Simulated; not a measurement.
# Li3BN2: the cost of one run

Computed with an electronic-structure code (DFT PBE, scalar-relativistic, plane waves, PAW, unless a step's input says otherwise).

2 further runs of the same task are left out: 2 set aside as unsound or not needed.

### Step 1. The system as given

It takes space group P-3m1 (No. 164, trigonal). The conventional cell has a = 4.422 Å, b = 4.422 Å, c = 3.628 Å, α = 90.00°, β = 90.00°, γ = 120.00°. Li (site symmetry 2/m) is surrounded by 2 N at 1.66 Å. Around B (site symmetry -3m) lie 6 N at 2.66 Å and 12 Li at 2.86 Å. N (site symmetry 3m) is surrounded by 3 Li at 1.66 Å.

Structure file:

```
CELL_PARAMETERS angstrom
4.42219 0.00000 0.00000
-2.21109 3.82973 0.00000
0.00000 0.00000 3.62802
ATOMIC_POSITIONS crystal
Li 0.50000 0.00000 0.00000
Li 0.00000 0.50000 0.00000
Li 0.50000 0.50000 0.00000
B 0.00000 0.00000 0.50000
N 0.66667 0.33333 0.29300
N 0.33333 0.66667 0.70700
```

This is candidate A: CsAu3S2 type (P-3m1, No. 164).

(A quick probe on a coarse mesh, which set the mesh and smearing, is not shown.)

### Step 3. Rough relaxation on the coarse mesh (candidate A)

Input file input.yaml:

```yaml
crystal:
  lattice:
    - [4.4221875821, 0.0, 0.0]
    - [-2.2110937911, 3.8297267864, 0.0]
    - [0.0, 0.0, 3.6280219344]
  atoms:
    - { symbol: Li, position: [0.5, 0.0, 0.0] }
    - { symbol: Li, position: [0.0, 0.5, 0.0] }
    - { symbol: Li, position: [0.5, 0.5, 0.0] }
    - { symbol: B, position: [0.0, 0.0, 0.5] }
    - { symbol: "N", position: [0.6666666667, 0.3333333333, 0.293] }
    - { symbol: "N", position: [0.3333333333, 0.6666666667, 0.707] }
basis:
  ecutwfc: 420
kpoints:
  mp_grid: { grid: [6, 6, 6] }
hamiltonian:
  xc: pbe
scf:
  occupations: { method: gaussian, width: 0.1 }
  lower_state_search: "off"
output:
  forces: true
  stress: true
  eigenvalues: true
relax:
  adjacent_minimum: "off"
  f_tol: 0.04
  max_steps: 70
  cell: { stress_tol: 0.4 }
```

Run with:

```console
$ dft run input.yaml --threads 1 --pin off --max-ram 2560MiB --backend cpu --events-out ev --progress --plain --runs-dir out
```

Q: Estimate wall time and peak memory on 1 thread of Intel Xeon 6975P-C (Granite Rapids), shared host.

About 9.4 s, with a peak of 0.37 GiB.
